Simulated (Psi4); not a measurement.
# CH4ClGeO (SMILES [CH3][Ge]([OH])[Cl]) at UB3LYP/6-31G(d) (spherical functions)

Aim: the energy change on altering one bond length of CH4ClGeO at UB3LYP/6-31G* (spherical functions), from 2 runs. 

The results are computed with Psi4 1.11.

2 further runs of the same task are left out: 2 set aside as unsound or not needed.

**1. The system as given**

CH4ClGeO: 8 atoms, total charge 0, spin state doublet. SMILES: `[CH3][Ge]([OH])[Cl]`. The shape is that of a PBE0-D4/def2-TZVP optimisation. This is one conformer, not always the lowest.

Bond lengths: C1–Ge2 1.958 Å, Ge2–O3 1.780 Å, Ge2–Cl4 2.184 Å, C1–H5 1.090 Å, C1–H6 1.092 Å, C1–H7 1.089 Å, O3–H8 0.961 Å. Angles: C1–Ge2–O3 104.8°, C1–Ge2–Cl4 109.0°, O3–Ge2–Cl4 106.9°, Ge2–C1–H5 109.2°, Ge2–C1–H6 107.2°, Ge2–C1–H7 109.9°, Ge2–O3–H8 113.2°, H5–C1–H6 110.0°, H5–C1–H7 110.2°, H6–C1–H7 110.2°.

**2. Energy and gradient at UB3LYP/6-31G(d) (spherical functions)**

calc.dat

```
memory 1.6 GB

molecule geom {
  0 2
  C      0.13228083     2.33400074    -0.08673843
  Ge    -1.25005383    -1.04596341     0.51532831
  O      1.35039829    -2.84328193     1.66295899
  Cl    -2.35667745    -2.70627678    -3.09801701
  H      0.79274011     3.12258345     1.69716303
  H      1.71379262     2.12140655    -1.39386199
  H     -1.31298171     3.54550416    -0.90876929
  H      1.10473389    -4.63587613     1.50630069
  units au
  symmetry c1
}

set {
  basis                6-31G*
  reference            uks
  puream               true
  e_convergence        1e-09
  d_convergence        1e-08
  scf_type             pk
  dft_radial_points    99
  dft_spherical_points 590
  maxiter              100
}

result = gradient('b3lyp')
print_variables()
```

Started as:

```console
$ psi4 -i calc.dat -o calc.out -n 1
```

calc.out:

```text
[...]
  Running in c1 symmetry.
[...]
  Nuclear repulsion =  363.285753823170523
[...]
  Multiplicity = 2
[...]
  Nalpha       = 34
  Nbeta        = 33
[...]
    Number of basis functions: 86
[...]
   @UKS iter   1: -2651.19012624867173   -2.16146e+00   3.21626e-02 ADIIS/DIIS
[...]
   @UKS iter  14: -2652.72799413508756   -5.45697e-12   6.66402e-09 DIIS
[...]
   @S^2 Observed:                7.521992655E-01
[...]
    Orbital Energies [Eh]
    ---------------------
    Alpha Occupied:
       1A   -398.762609     2A   -101.507646     3A    -49.837336
       4A    -44.361918     5A    -44.361081     6A    -44.360214
       7A    -19.157459     8A    -10.194426     9A     -9.440696
      10A     -7.201746    11A     -7.195458    12A     -7.194981
      13A     -6.269888    14A     -4.442185    15A     -4.440290
      16A     -4.437436    17A     -1.249068    18A     -1.245199
      19A     -1.243157    20A     -1.241820    21A     -1.240697
      22A     -0.998552    23A     -0.808267    24A     -0.720961
      25A     -0.549824    26A     -0.462791    27A     -0.432577
      28A     -0.424350    29A     -0.375508    30A     -0.358209
      31A     -0.345694    32A     -0.316455    33A     -0.309633
      34A     -0.217755
[...]
  @UKS Final Energy: -2652.72799413508756
   => Energetics <=
    Nuclear Repulsion Energy =            363.2857538231705234
    One-Electron Energy =               -4411.0748820529606746
    Two-Electron Energy =                1494.0177952276844735
    DFT Exchange-Correlation Energy =     -98.9566611329819636
    Empirical Dispersion Energy =           0.0000000000000000
    VV10 Nonlocal Energy =                  0.0000000000000000
    Total Energy =                      -2652.7279941350875561
[...]
 Multipole Moments:
 ------------------------------------------------------------------------------------
     Multipole            Electronic (a.u.)      Nuclear  (a.u.)        Total (a.u.)
 ------------------------------------------------------------------------------------
 L = 1.  Multiply by 2.5417464519 to convert [e a0] to [Debye]
 Dipole X            :         -4.7372993            4.8220520            0.0847528
 Dipole Y            :         -3.6372898            4.0071201            0.3698303
 Dipole Z            :          2.1538267           -1.6786892            0.4751375
 Magnitude           :                                                    0.6080404
[...]
  -Total Gradient:
     Atom            X                  Y                   Z
    ------   -----------------  -----------------  -----------------
       1       -0.003150456583    -0.005097505279     0.001742264457
       2        0.009686872336    -0.002404535940    -0.009068972753
       3       -0.011520979242    -0.004072899121    -0.005049936712
       4        0.003377197091     0.004623583121     0.011357542171
       5       -0.000576485815    -0.000748839248    -0.001742635490
       6       -0.001406983978    -0.000319734461     0.001086909377
       7        0.001458081885    -0.001221618777     0.000734673240
       8        0.002140927409     0.009253170969     0.000943594615
[...]
```

Wall time 26 s (1 thread of Intel Xeon 6975P-C (Granite Rapids), shared host); peak memory 0.75 GiB.

**3. The distorted shape at the same level**

job.json

```json
{
 "schema_name": "qcschema_input",
 "schema_version": 1,
 "molecule": {
  "schema_name": "qcschema_molecule",
  "schema_version": 2,
  "symbols": ["C", "Ge", "O", "Cl", "H", "H", "H", "H"],
  "geometry": [-0.64784158, 2.87318684, -0.43102196, -2.03017624, -0.5067773, 0.17104478, 1.35039829, -2.84328193, 1.66295899, -3.13679986, -2.16709068, -3.44230054, 0.0126177, 3.66176955, 1.3528795, 0.93367021, 2.66059265, -1.73814552, -2.09310412, 4.08469026, -1.25305283, 1.10473389, -4.63587613, 1.50630069],
  "molecular_charge": 0,
  "molecular_multiplicity": 2,
  "fix_symmetry": "c1"
 },
 "driver": "gradient",
 "model": {
  "method": "b3lyp",
  "basis": "6-31G*"
 },
 "keywords": {
  "reference": "uks",
  "puream": true,
  "e_convergence": 1e-09,
  "d_convergence": 1e-08,
  "scf_type": "pk",
  "dft_radial_points": 99,
  "dft_spherical_points": 590,
  "maxiter": 100
 }
}
```

Started as:

```console
$ psi4 --qcschema job.json -n 1 --memory 1600MB
```

stdout (excerpt; [...] marks lines left out):

```text
[...]
  Running in c1 symmetry.
[...]
  Nuclear repulsion =  339.881612465023579
[...]
  Multiplicity = 2
[...]
  Nalpha       = 34
  Nbeta        = 33
[...]
    Number of basis functions: 86
[...]
   @UKS iter   1: -2651.01641596865920   -2.38556e+00   3.24224e-02 DIIS/ADIIS
[...]
   @UKS iter  20: -2652.68013967296611   -5.45697e-12   4.79033e-09 DIIS
[...]
   @S^2 Observed:                7.640756346E-01
[...]
  @UKS Final Energy: -2652.68013967296611
   => Energetics <=
    Nuclear Repulsion Energy =            339.8816124650235793
    One-Electron Energy =               -4363.9545057405830448
    Two-Electron Energy =                1470.2628318684749047
    DFT Exchange-Correlation Energy =     -98.8700782658810056
    Empirical Dispersion Energy =           0.0000000000000000
    VV10 Nonlocal Energy =                  0.0000000000000000
    Total Energy =                      -2652.6801396729656517
[...]
 Multipole Moments:
 ------------------------------------------------------------------------------------
     Multipole            Electronic (a.u.)      Nuclear  (a.u.)        Total (a.u.)
 ------------------------------------------------------------------------------------
 L = 1.  Multiply by 2.5417464519 to convert [e a0] to [Debye]
 Dipole X            :         -5.8579472            5.5365521           -0.3213951
 Dipole Y            :         -2.7563570            3.5132893            0.7569322
 Dipole Z            :          1.5123212           -1.3633661            0.1489551
 Magnitude           :                                                    0.8357205
[...]
  -Total Gradient:
     Atom            X                  Y                   Z
    ------   -----------------  -----------------  -----------------
       1       -0.006998417256    -0.005523784871     0.003159651229
       2       -0.039442320606     0.044428758886    -0.032173144777
       3        0.034113657070    -0.048815937333     0.015021981320
       4        0.001471294902     0.000684241180     0.008079312267
       5       -0.000436275407    -0.000003643652    -0.001934565782
       6       -0.001405263323    -0.001056372025     0.001488292143
       7        0.002683403562    -0.000999857582     0.001599277771
       8        0.010013261175     0.011274740482     0.004746483016
[...]
```

The result, in JSON:

```text
{
 "driver": "gradient",
 "model": {
  "method": "b3lyp",
  "basis": "6-31G*"
 },
 "success": true,
 "return_result": [-0.006998417255870026, -0.005523784870571272, 0.0031596512287048184, -0.0394423206063058, 0.04442875888608736, -0.03217314477676497, 0.03411365707042367, -0.04881593733287398, 0.015021981320282825, 0.0014712949024329805, 0.00068424118030911, 0.008079312266582483, -0.00043627540696331707, -3.6436524938482373e-06, -0.0019345657819819229, -0.0014052633225024869, -0.0010563720253731167, 0.0014882921426466744, 0.0026834035619799357, -0.0009998575818214728, 0.0015992777710585049, 0.010013261175400828, 0.011274740482181939, 0.004746483015856765],
 "properties": {
  "calcinfo_nbasis": 86,
  "calcinfo_nmo": 86,
  "calcinfo_nalpha": 34,
  "calcinfo_nbeta": 33,
  "calcinfo_natom": 8,
  "nuclear_repulsion_energy": 339.8816124650236,
  "return_energy": -2652.680139672966,
  "return_gradient": [-0.006998417255870026, -0.005523784870571272, 0.0031596512287048184, -0.0394423206063058, 0.04442875888608736, -0.03217314477676497, 0.03411365707042367, -0.04881593733287398, 0.015021981320282825, 0.0014712949024329805, 0.00068424118030911, 0.008079312266582483, -0.00043627540696331707, -3.6436524938482373e-06, -0.0019345657819819229, -0.0014052633225024869, -0.0010563720253731167, 0.0014882921426466744, 0.0026834035619799357, -0.0009998575818214728, 0.0015992777710585049, 0.010013261175400828, 0.011274740482181939, 0.004746483015856765],
  "scf_one_electron_energy": -4363.954505740583,
  "scf_two_electron_energy": 1470.262831868475,
  "scf_xc_energy": -98.870078265881,
  "scf_dipole_moment": [-0.32139505868873464, 0.7569322458961372, 0.14895508126205703],
  "scf_total_energy": -2652.680139672966,
  "scf_total_gradient": [-0.006998417255870026, -0.005523784870571272, 0.0031596512287048184, -0.0394423206063058, 0.04442875888608736, -0.03217314477676497, 0.03411365707042367, -0.04881593733287398, 0.015021981320282825, 0.0014712949024329805, 0.00068424118030911, 0.008079312266582483, -0.00043627540696331707, -3.6436524938482373e-06, -0.0019345657819819229, -0.0014052633225024869, -0.0010563720253731167, 0.0014882921426466744, 0.0026834035619799357, -0.0009998575818214728, 0.0015992777710585049, 0.010013261175400828, 0.011274740482181939, 0.004746483015856765],
  "scf_iterations": 20
 }
}
```

Wall time 30 s (1 thread of Intel Xeon 6975P-C (Granite Rapids), shared host); peak memory 0.73 GiB.

**4. Outcome**

At UB3LYP/6-31G* (spherical functions):

| quantity | value |
| --- | --- |
| first shape: total energy | -2652.72799 Eh |
| first shape: dipole moment | 1.55 D |
| first shape: HOMO energy (highest over α and β) | -5.93 eV |
| first shape: LUMO energy (lowest over α and β) | -3.36 eV |
| first shape: ⟨S²⟩ | 0.752 |
| first shape: largest force on an atom | 0.693 eV/Å |
| distorted shape: total energy | -2652.68014 Eh |
| distorted shape: dipole moment | 2.12 D |
| distorted shape: HOMO energy (highest over α and β) | -6.53 eV |
| distorted shape: LUMO energy (lowest over α and β) | -4.05 eV |
| distorted shape: ⟨S²⟩ | 0.764 |
| distorted shape: largest force on an atom | 3.474 eV/Å |
| energy change with the Ge2–O3 bond stretched from 1.780 to 2.313 Å | 1.302 eV |

**Reading.** With the Ge2–O3 bond stretched from 1.780 to 2.313 Å the energy rises by 1.30 eV (30 kcal/mol). The first shape isn't relaxed at this level, so the change isn't measured from a minimum. The largest force (first shape) is 0.69 eV/Å: the shape isn't a stationary point for this species at this level.
